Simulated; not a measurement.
# MgCd2O3: what a guessed cell relaxes into, part 2 of 3

The task: take a trial cell of MgCd2O3 to zero force and stress.

DFT PBE, scalar-relativistic, plane waves, PAW. The steps go on from the part before.

## Step 4: Rough relaxation on the coarse mesh

input.yaml reads:

```yaml
crystal:
  lattice:
    - [-1.75787159, 1.75787159, 7.45801755]
    - [1.75787159, -1.75787159, 7.45801755]
    - [1.75787159, 1.75787159, -7.45801755]
  atoms:
    - { symbol: Mg, position: [0.0, 0.0, 0.0] }
    - { symbol: Cd, position: [0.66666667, 0.66666667, 0.0] }
    - { symbol: Cd, position: [0.33333333, 0.33333333, 0.0] }
    - { symbol: O, position: [0.16666667, 0.16666667, 0.0] }
    - { symbol: O, position: [0.83333333, 0.83333333, 0.0] }
    - { symbol: O, position: [0.5, 0.5, 0.0] }
basis:
  ecutwfc: 420
kpoints:
  mp_grid: { grid: [8, 8, 8] }
hamiltonian:
  xc: pbe
scf:
  occupations: { method: gaussian, width: 0.1 }
  lower_state_search: "off"
output:
  forces: true
  stress: true
  eigenvalues: true
relax:
  adjacent_minimum: "off"
  f_tol: 0.04
  max_steps: 70
  cell: { stress_tol: 0.4 }
```

Launch:

```console
dft run input.yaml --threads 1 --pin off --max-ram 2560MiB --backend cpu --events-out ev --progress --plain --runs-dir out
```

The program printed:

```text
Warning: RAYON_NUM_THREADS=1 ignored (pool sized by the plan → 1); use --threads N
basis.fft_grid_basis auto: the FFT boxes are laid along the combinations [[1, 0, 1], [0, 1, 1], [0, 0, 1]] of the cell's own vectors, 3.516, 3.516 and 7.861 Å long. The dense box has 24×24×54 points. Along the cell's own vectors, as sized, it would have 54×54×54, 5.06 times as many. Of the 16 symmetry operations that the crystal satisfies within crystal.symmetry.tolerance (time reversal apart; of a slab, those that keep its plane) the dense box along the cell's own vectors carries 16, and the one as laid loses 12 of those. basis.fft_grid_basis: typed keeps the cell's own vectors: state it where this run's energies or levels are differenced outside the engine with another run's, or held beside a run that keeps those vectors.
Engine: dft, x86_64-unknown-linux-gnu
Pseudopotentials: kind: paw
Pseudopotential: Mg, paw, valence charge 10, recommended cutoff 420 eV (normal), Mg.paw
Pseudopotential: Cd, paw, valence charge 20, recommended cutoff 420 eV (normal), Cd.paw
Pseudopotential: O, paw, valence charge 6, recommended cutoff 420 eV (normal), O.paw
Functional definition: PBE
  parameter kappa = 0.804
  parameter beta = 0.06672455060314922
  exchange = pbe_x(kappa = kappa, mu = beta*pi^2/3)
  correlation = pbe_c(beta = beta)
Crystal: 6 atoms, lattice volume = 92.184 Å³
Basis set: ecut = 420 eV, 1833 PW (Γ), FFT grids on a1+a3, a2+a3, a3, exchange–correlation on 48×48×108 points (8 copies of the dense FFT grid, shifted against one another)
Bands: 41, of which v1, the nominal top of the filled ones, is band 34 counted from 1 (33 counted from 0)
Symmetry: 16 space group operations
Space group: I4/mmm (ITA 139), of the structure as read, at distance tolerance 4.5e-5 Å
k-points: 59 of 512
Non-local potential: Mg, projectors of the file, l = 0: 3, l = 1: 2, l = 2: 1
Non-local potential: Cd, projectors of the file, l = 0: 3, l = 1: 2, l = 2: 2, l = 3: 1
Non-local potential: O, projectors of the file, l = 0: 2, l = 1: 2, l = 2: 1
PAW form: soft (Blöchl's): semilocal exchange-correlation on the pseudo side does not see the compensation charge
PAW one-centre angular grid: Mg, 110 points (default); XC on 64 Gauss nodes
PAW one-centre angular grid: Cd, 590 points (default); XC on 64 Gauss nodes
PAW one-centre angular grid: O, 110 points (default); XC on 64 Gauss nodes
Initial density: superposition of atomic densities (neutral atoms: chi_scale 0, normalization atom), corrected by the library's trained network
Initial wavefunctions: pseudopotential atomic-orbital guess
Functional: x = pbe(κ = 0.804, μ = 0.2195149727645171), c = pbe(β = 0.06672455060314922)
SCF iter   1: F=—  HF=-20135.292847 eV  |F-HF|=—  |Δ(HF+E_count)|=         —  Δρ=2.14e-3  dr2=6.02e-3  ethr=1.77e-3  ⟨swp⟩=5.9  Hψ=8414  notcnv=0  defer=3
preconditioner: auto → Resta (q_TF=auto, 2.593 Å⁻¹)  ε∞=5.4  [insulator: Δε(μ)=0.124 eV  Ē_g=12.209 eV  σ=0.100 eV  W_gap=0.51  n_scr=26 (ndim 8)  ℏωp=25.7 eV  f_vac=0.006  D(μ)=0.27/eV (n_scr^D=0)  ε∞_Penn≈5.4]
SCF iter   2: F=—  HF=-20135.293388 eV  |F-HF|=—  |Δ(HF+E_count)|=   5.41e-4  Δρ=9.13e-4  dr2=1.56e-3  ethr=8.85e-6  ⟨swp⟩=2.0  Hψ=3963  notcnv=0  defer=4
SCF iter   3: F=—  HF=-20135.293213 eV  |F-HF|=—  |Δ(HF+E_count)|=   1.75e-4  Δρ=2.08e-4  dr2=6.44e-5  ethr=2.29e-6  ⟨swp⟩=2.1  Hψ=3180  notcnv=0  defer=4
SCF iter   4: F=—  HF=-20135.292946 eV  |F-HF|=—  |Δ(HF+E_count)|=   2.67e-4  Δρ=8.07e-5  dr2=8.57e-6  ethr=9.47e-8  ⟨swp⟩=2.0  Hψ=3487  notcnv=0  defer=4
SCF iter   5: F=—  HF=-20135.292946 eV  |F-HF|=—  |Δ(HF+E_count)|=   4.24e-7  Δρ=2.51e-5  dr2=6.67e-7  ethr=1.26e-8  ⟨swp⟩=2.2  Hψ=3602  notcnv=0  defer=4
SCF iter   6: F=—  HF=-20135.292946 eV  |F-HF|=—  |Δ(HF+E_count)|=   1.97e-7  Δρ=1.08e-5  dr2=1.05e-7  ethr=1.47e-10  ⟨swp⟩=7.8  Hψ=10130  notcnv=0
SCF iter   7: F=-20135.292946 eV  HF=-20135.292946 eV  |F-HF|=1.03e-9  |Δ(HF+E_count)|=   5.26e-9  Δρ=1.97e-6  dr2=3.61e-9  ethr=1.47e-10  ⟨swp⟩=4.0  Hψ=7481  notcnv=0
SCF 1 converged in 7 iterations: F = -20135.292946 eV  dr2 = 3.61e-9
relax step   1: F+E_penalty+E_count = -20135.29294584 eV  Δ(F+E_penalty+E_count) = +0.000e0 eV  max|allowed force component| = 5.154e-1 eV/Å  Δτ_max = 0.0000 Å  P = -16.744 GPa  Ω = 92.184 Å³  (7 SCF iters, dr2 threshold 1.00e-7 eV, accepted)
Crystal: 6 atoms, lattice volume = 79.379 Å³
Basis set: ecut = 420 eV, 1555 PW (Γ), FFT grids on a1+a3, a2+a3, a3, exchange–correlation on 48×48×108 points (8 copies of the dense FFT grid, shifted against one another)
Initial density: handed on by an earlier stage of this run
Initial wavefunctions: those handed on with the density
iter 1 solved again at ethr=9.40e-5 eV; its pass at ethr=3.10e-3 eV (dr2=6.39e-2 eV) is discarded
SCF iter   1: F=—  HF=-20136.378905 eV  |F-HF|=—  |Δ(HF+E_count)|=         —  Δρ=9.41e-3  dr2=6.18e-2  ethr=9.40e-5  ⟨swp⟩=1.2  Hψ=10660  notcnv=0
preconditioner: auto → Resta (q_TF=auto, 2.659 Å⁻¹)  ε∞=5.3  [insulator: Δε(μ)=0.306 eV  Ē_g=13.261 eV  σ=0.100 eV  W_gap=0.74  n_scr=26 (ndim 8)  ℏωp=27.6 eV  f_vac=0.000  D(μ)=0.12/eV (n_scr^D=0)  ε∞_Penn≈5.3]
SCF iter   2: F=—  HF=-20136.363236 eV  |F-HF|=—  |Δ(HF+E_count)|=   1.57e-2  Δρ=5.06e-3  dr2=1.58e-2  ethr=9.08e-5  ⟨swp⟩=2.0  Hψ=3110  notcnv=0
SCF iter   3: F=—  HF=-20136.361280 eV  |F-HF|=—  |Δ(HF+E_count)|=   1.96e-3  Δρ=1.32e-3  dr2=1.56e-3  ethr=2.32e-5  ⟨swp⟩=2.6  Hψ=3844  notcnv=0
SCF iter   4: F=—  HF=-20136.361581 eV  |F-HF|=—  |Δ(HF+E_count)|=   3.02e-4  Δρ=3.69e-4  dr2=1.18e-4  ethr=2.29e-6  ⟨swp⟩=2.0  Hψ=3206  notcnv=0
SCF iter   5: F=—  HF=-20136.361558 eV  |F-HF|=—  |Δ(HF+E_count)|=   2.35e-5  Δρ=8.68e-5  dr2=4.11e-6  ethr=1.74e-7  ⟨swp⟩=2.0  Hψ=3816  notcnv=0
SCF iter   6: F=-20136.361561 eV  HF=-20136.361561 eV  |F-HF|=2.54e-8  |Δ(HF+E_count)|=   3.33e-6  Δρ=1.85e-5  dr2=2.72e-7  ethr=8.82e-10  ⟨swp⟩=6.2  Hψ=9986  notcnv=0
SCF 2 converged in 6 iterations: F = -20136.361561 eV  dr2 = 2.72e-7
relax step   2: F+E_penalty+E_count = -20136.36156127 eV  Δ(F+E_penalty+E_count) = -1.069e0 eV  max|allowed force component| = 5.329e-1 eV/Å  Δτ_max = 0.0517 Å  P = -6.193 GPa  Ω = 79.379 Å³  energy of the carried Pulay correction = +3.702e-2 eV  (6 SCF iters, dr2 threshold 6.00e-7 eV, accepted)
Crystal: 6 atoms, lattice volume = 72.708 Å³
Basis set: ecut = 420 eV, 1443 PW (Γ), FFT grids on a1+a3, a2+a3, a3, exchange–correlation on 48×48×108 points (8 copies of the dense FFT grid, shifted against one another)
iter 1 solved again at ethr=5.24e-5 eV; its pass at ethr=3.10e-3 eV (dr2=3.56e-2 eV) is discarded
SCF iter   1: F=—  HF=-20136.514555 eV  |F-HF|=—  |Δ(HF+E_count)|=         —  Δρ=9.11e-3  dr2=3.47e-2  ethr=5.24e-5  ⟨swp⟩=1.3  Hψ=10647  notcnv=0
preconditioner: auto → Resta (q_TF=auto, 2.698 Å⁻¹)  ε∞=5.3  [insulator: Δε(μ)=0.350 eV  Ē_g=13.914 eV  σ=0.100 eV  W_gap=0.97  n_scr=20 (ndim 8)  ℏωp=28.9 eV  f_vac=0.000  D(μ)=0.01/eV (n_scr^D=0)  ε∞_Penn≈5.3]
SCF iter   2: F=—  HF=-20136.507099 eV  |F-HF|=—  |Δ(HF+E_count)|=   7.46e-3  Δρ=4.70e-3  dr2=9.71e-3  ethr=5.11e-5  ⟨swp⟩=2.1  Hψ=3700  notcnv=0
SCF iter   3: F=—  HF=-20136.506401 eV  |F-HF|=—  |Δ(HF+E_count)|=   6.98e-4  Δρ=9.41e-4  dr2=6.99e-4  ethr=1.43e-5  ⟨swp⟩=2.0  Hψ=3668  notcnv=0
SCF iter   4: F=—  HF=-20136.506459 eV  |F-HF|=—  |Δ(HF+E_count)|=   5.73e-5  Δρ=2.92e-4  dr2=6.83e-5  ethr=1.03e-6  ⟨swp⟩=2.4  Hψ=3802  notcnv=0
SCF iter   5: F=—  HF=-20136.506431 eV  |F-HF|=—  |Δ(HF+E_count)|=   2.81e-5  Δρ=7.82e-5  dr2=3.13e-6  ethr=1.00e-7  ⟨swp⟩=2.0  Hψ=3774  notcnv=0
SCF iter   6: F=-20136.506432 eV  HF=-20136.506432 eV  |F-HF|=1.03e-7  |Δ(HF+E_count)|=   1.32e-6  Δρ=1.84e-5  dr2=2.70e-7  ethr=8.82e-10  ⟨swp⟩=6.2  Hψ=10484  notcnv=0
SCF 3 converged in 6 iterations: F = -20136.506432 eV  dr2 = 2.70e-7
relax step   3: F+E_penalty+E_count = -20136.50643178 eV  Δ(F+E_penalty+E_count) = -1.449e-1 eV  max|allowed force component| = 2.352e-2 eV/Å  Δτ_max = 0.1031 Å  P = +4.320 GPa  Ω = 72.708 Å³  energy of the carried Pulay correction = +5.860e-2 eV  (6 SCF iters, dr2 threshold 6.00e-7 eV, accepted)
[... 12 lines left out ...]
relax step   4: F+E_penalty+E_count = -20136.52745215 eV  Δ(F+E_penalty+E_count) = -2.102e-2 eV  max|allowed force component| = 5.698e-2 eV/Å  Δτ_max = 0.0063 Å  P = -0.279 GPa  Ω = 75.150 Å³  energy of the carried Pulay correction = +5.050e-2 eV  (6 SCF iters, dr2 threshold 6.00e-7 eV, accepted)
[... 12 lines left out ...]
relax step   5: F+E_penalty+E_count = -20136.52887274 eV  Δ(F+E_penalty+E_count) = -1.421e-3 eV  max|allowed force component| = 1.373e-2 eV/Å  Δτ_max = 0.0068 Å  P = -0.000 GPa  Ω = 75.005 Å³  energy of the carried Pulay correction = +5.098e-2 eV  (6 SCF iters, dr2 threshold 6.00e-7 eV, accepted)
[... 12 lines left out ...]
relax step   6: F+E_penalty+E_count = -20136.50840609 eV  Δ(F+E_penalty+E_count) = +2.047e-2 eV  max|allowed force component| = 1.411e-2 eV/Å  Δτ_max = 0.0000 Å  P = -0.476 GPa  Ω = 75.005 Å³  stress off target by 6.50e-1 GPa  SCF on the basis re-selected at this cell (its energy is not comparable with the rows above)  (6 SCF iters)
[... 13 lines left out ...]
relax step   7: F+E_penalty+E_count = -20136.50981482 eV  Δ(F+E_penalty+E_count) = -1.409e-3 eV  max|allowed force component| = 6.629e-3 eV/Å  Δτ_max = 0.0011 Å  P = +0.037 GPa  Ω = 74.723 Å³  energy of the carried Pulay correction = +9.243e-4 eV  (6 SCF iters, dr2 threshold 6.00e-7 eV, accepted)
iter 1 solved again at ethr=3.36e-8 eV; its pass at ethr=3.10e-3 eV (dr2=2.29e-5 eV) is discarded
SCF iter   1: F=—  HF=-20136.508721 eV  |F-HF|=—  |Δ(HF+E_count)|=         —  Δρ=3.55e-5  dr2=1.93e-7  ethr=3.36e-8  ⟨swp⟩=3.7  Hψ=14682  notcnv=0
preconditioner: auto → Resta (q_TF=auto, 2.686 Å⁻¹)  ε∞=5.3  [insulator: Δε(μ)=0.300 eV  Ē_g=13.688 eV  σ=0.100 eV  W_gap=0.92  n_scr=20 (ndim 8)  ℏωp=28.5 eV  f_vac=0.000  D(μ)=0.02/eV (n_scr^D=0)  ε∞_Penn≈5.3]
SCF iter   2: F=—  HF=-20136.508811 eV  |F-HF|=—  |Δ(HF+E_count)|=   8.98e-5  Δρ=1.66e-5  dr2=3.32e-8  ethr=2.83e-10  ⟨swp⟩=2.6  Hψ=4348  notcnv=0
SCF iter   3: F=—  HF=-20136.508811 eV  |F-HF|=—  |Δ(HF+E_count)|=   5.33e-8  Δρ=6.90e-6  dr2=7.72e-9  ethr=4.89e-11  ⟨swp⟩=2.0  Hψ=3651  notcnv=0
iter 4 did not close the SCF: its close was put off for the readings that it lacked (scf_convergence_deferred on its scf_iter line)
SCF iter   4: F=-20136.508811 eV  HF=-20136.508811 eV  |F-HF|=6.48e-10  |Δ(HF+E_count)|=   1.08e-8  Δρ=3.05e-6  dr2=2.00e-9  ethr=1.14e-11  ⟨swp⟩=2.7  Hψ=3623  notcnv=0
iter 5 did not close the SCF: its close was put off for the readings that it lacked (scf_convergence_deferred on its scf_iter line)
SCF iter   5: F=-20136.508811 eV  HF=-20136.508811 eV  |F-HF|=8.37e-11  |Δ(HF+E_count)|=   1.47e-9  Δρ=8.55e-7  dr2=3.32e-10  ethr=2.94e-12  ⟨swp⟩=2.0  Hψ=3587  notcnv=0
SCF iter   6: F=-20136.508811 eV  HF=-20136.508811 eV  |F-HF|=4.73e-11  |Δ(HF+E_count)|=  8.00e-11  Δρ=2.92e-7  dr2=7.45e-11  ethr=1.00e-12  ⟨swp⟩=2.1  Hψ=6603  notcnv=0
SCF 8 converged in 6 iterations: F = -20136.508811 eV  dr2 = 7.45e-11
relax step   8: F+E_penalty+E_count = -20136.50881070 eV  Δ(F+E_penalty+E_count) = +1.004e-3 eV  max|allowed force component| = 6.616e-3 eV/Å  Δτ_max = 0.0000 Å  P = +0.023 GPa  Ω = 74.723 Å³  stress off target by 3.79e-2 GPa  SCF on the basis re-selected at this cell (its energy is not comparable with the rows above)  (6 SCF iters)
basis re-selected at this cell: Δ(F+E_penalty+E_count) = +1.004e-3 eV, ΔP = -0.014 GPa vs the last step (what re-selecting the basis moved, of the pressure what is left beyond the Pulay correction that the steps carried, after the strain that the cell walked since its last selection, with what the two solves' SCF thresholds leave and, on support functions, any second-order correction that the steps lacked; it is no measure of the basis error at this ecutwfc). This SCF's stress stands 3.79e-2 GPa from its target on what of the cell is left free (relax.cell.stress_tol is 4.00e-1 GPa) and its largest allowed force component is 6.62e-3 eV/Å (relax.f_tol is 4.00e-2 eV/Å): within both
SCF converged after 6 iterations
Free energy (F): -20136.508811 eV
Harris-Foulkes:  -20136.508811 eV  (|F-HF|=4.73e-11)
Internal energy: -20136.508703 eV  (E = F + TS)
E sigma→0 (E₀):  -20136.508757 eV
Entropy (-TS):   -0.000107 eV (-0.018 meV/atom)
Fermi energy:    11.017103 eV
--- Per-component energies (eV) ---
  E_band       = -1064.320470
  E_kinetic    = 1611.483778
  E_local      = -8204.360034  (includes V_loc(G=0)·N_el)
  E_nonlocal   = 310.438233
  E_hartree    = 3601.924705
  E_xc         = -604.440752
  E_vxc        = -764.073313  (∫ρ·V_xc dr)
  E_paw        = -8936.764438  (= ΣΔE_a)
  E_vpaw       = -1221.665497  (= ΣTr[D̂ρ^β])
  E_aug_tail   = 0.007217  (compensation charges beyond the density's cutoff)
  E_ewald      = -7914.797412
  E_smearing   = -0.000107  (= −TS)
  E_closure    = -0.000000  (closes the sum)
  Σ components = -20136.508811   (vs F -20136.508811, Δ=0.00e0)
--- Forces (eV/Å), atoms counted from 1 ---
  atom   1  Mg     0.00000000     0.00000000    -0.00000000
  atom   2  Cd     0.00000000     0.00000000     0.00661586
  atom   3  Cd     0.00000000     0.00000000    -0.00661586
  atom   4  O      0.00000000     0.00000000    -0.00154164
  atom   5  O      0.00000000    -0.00000000     0.00154164
  atom   6  O     -0.00000000     0.00000000     0.00000000
  max |Σ_I F_I| component: 4.34e-19 eV/Å
--- Stress (GPa, compression-positive) ---
        0.037886      -0.000000       0.000000
       -0.000000       0.037886      -0.000000
        0.000000       0.000000      -0.006361
  P = ⅓ Tr σ = 0.0231 GPa (0.231 kbar)
--- Band table (eV; the first three rows and the last of 59) ---
  k-point 0: bands = ["-89.5663", "-89.5656", "-63.0123", "-50.6751", "-50.6665", "-50.6608", "-50.6608", "-50.6572", "-50.6572", "-29.7695", "-29.7695", "-29.7537", "-6.4776", "-6.0782", "-5.4274", "3.7372", "3.9389", "3.9737", "4.2913", "4.2913", "4.4813", "4.5123", "4.5646", "4.5646", "4.6478", "6.8045", "8.0684", "8.7911", "8.7911", "9.0503", "9.0503", "9.6162", "9.9278", "9.9278", "11.1181", "15.3273", "16.4915", "19.9829", "20.1519", "21.5214", "22.7947"]
  k-point 1: bands = ["-89.5661", "-89.5655", "-63.0121", "-50.6745", "-50.6674", "-50.6623", "-50.6610", "-50.6590", "-50.6585", "-29.7713", "-29.7711", "-29.7533", "-6.3381", "-5.9890", "-5.3804", "3.8021", "3.8685", "4.0157", "4.0818", "4.1698", "4.2264", "4.2449", "4.5104", "4.5556", "4.6569", "7.0586", "7.4863", "8.6655", "8.8848", "8.8852", "9.4317", "9.4595", "9.7666", "9.9563", "12.6431", "15.9776", "16.8547", "20.1660", "20.2489", "20.5697", "21.0371"]
  k-point 2: bands = ["-89.5657", "-89.5653", "-63.0116", "-50.6730", "-50.6691", "-50.6658", "-50.6633", "-50.6622", "-50.6615", "-29.7753", "-29.7749", "-29.7526", "-6.0542", "-5.8455", "-5.2873", "3.7202", "3.7687", "3.9048", "3.9060", "3.9739", "4.1467", "4.1966", "4.5591", "4.6407", "4.7218", "7.3920", "7.4508", "8.1520", "8.1981", "8.3783", "9.2584", "9.4351", "9.7019", "10.5150", "14.6304", "17.4054", "17.7405", "18.8531", "19.7294", "19.9582", "20.4331"]
  k-point 58: bands = ["-89.5663", "-89.5655", "-63.0123", "-50.6751", "-50.6665", "-50.6608", "-50.6608", "-50.6572", "-50.6572", "-29.7695", "-29.7695", "-29.7537", "-6.3180", "-6.2438", "-5.4386", "3.7343", "3.9769", "4.0226", "4.2504", "4.2504", "4.5128", "4.6175", "4.6175", "4.6473", "4.6554", "6.5726", "8.3886", "8.5623", "8.6233", "8.6233", "9.2002", "9.2002", "9.9419", "9.9419", "13.1201", "13.5180", "16.4694", "19.9035", "20.1391", "23.2907", "24.3059"]
--- Relaxed structure (6 steps of the walk, 6 accepted, 2 SCFs on fresh bases) ---
  F+E_penalty+E_count = -20136.50881070 eV   max|allowed force component| = 6.616e-3 eV/Å   (the final SCF, on the basis selected at the relaxed cell)
  cell:  # Å, volume = 74.7231 Å³
    - [-1.6425940015930662, 1.6425940015930662, 6.923635611075058]
    - [1.6425940015930662, -1.6425940015930662, 6.923635611075058]
    - [1.6425940015930662, 1.6425940015930662, -6.923635611075058]
  atoms:
    - { symbol: Mg, position: [8.722442648198119e-20, 8.722442648198092e-20, -9.183523895105867e-35] }
    - { symbol: Cd, position: [0.6653953841552057, 0.6653953841552057, -2.6084184367876313e-34] }
    - { symbol: Cd, position: [0.33460461584479434, 0.33460461584479434, -7.981931051752286e-34] }
    - { symbol: O, position: [0.15619020519282073, 0.15619020519282073, -2.708154583240747e-34] }
    - { symbol: O, position: [0.8438097948071791, 0.8438097948071791, -9.731025502278928e-34] }
    - { symbol: O, position: [0.5, 0.5, -5.693186886675324e-34] }
```

Wall time 1.7 min (1 thread of Intel Xeon at 2.70GHz, shared host); peak memory 0.49 GiB.

Relaxation path:

| step | energy from step 1 (eV/cell) | largest force component (eV/Å) | pressure (GPa) | volume (Å³) |
| --- | --- | --- | --- | --- |
| 1 | 0.0000 | 0.5154 | -16.74 | 92.18 |
| 2 | -1.0686 | 0.5329 | -6.19 | 79.38 |
| 3 | -1.2135 | 0.0235 | 4.32 | 72.71 |
| 4 | -1.2345 | 0.0570 | -0.28 | 75.15 |
| 5 | -1.2359 | 0.0137 | 0.00 | 75.00 |
| 6 | -1.2155 | 0.0141 | -0.48 | 75.00 |
| 7 | -1.2169 | 0.0066 | 0.04 | 74.72 |
| 8 | -1.2159 | 0.0066 | 0.02 | 74.72 |

Step 1 is the start. Steps 6, 8 each repeat the geometry before them on a plane-wave basis chosen anew, so the energy can jump there without any move.

Lengths and angles in the start's conventional setting:

|  | before | after | change |
| --- | --- | --- | --- |
| a (Å) | 3.516 | 3.285 | -6.6 % |
| b (Å) | 3.516 | 3.285 | -6.6 % |
| c (Å) | 14.916 | 13.847 | -7.2 % |
| volume (Å³/atom) | 15.36 | 12.45 | -18.9 % |
| shortest distance (Å) | 2.486 | 2.163 | -13.0 % |
| space group (0.01 Å) | I4/mmm | I4/mmm | same |

Forces and stress were held to the start's 16 operations: a distortion of lower symmetry was not tested.

[end of part 2 of 3]
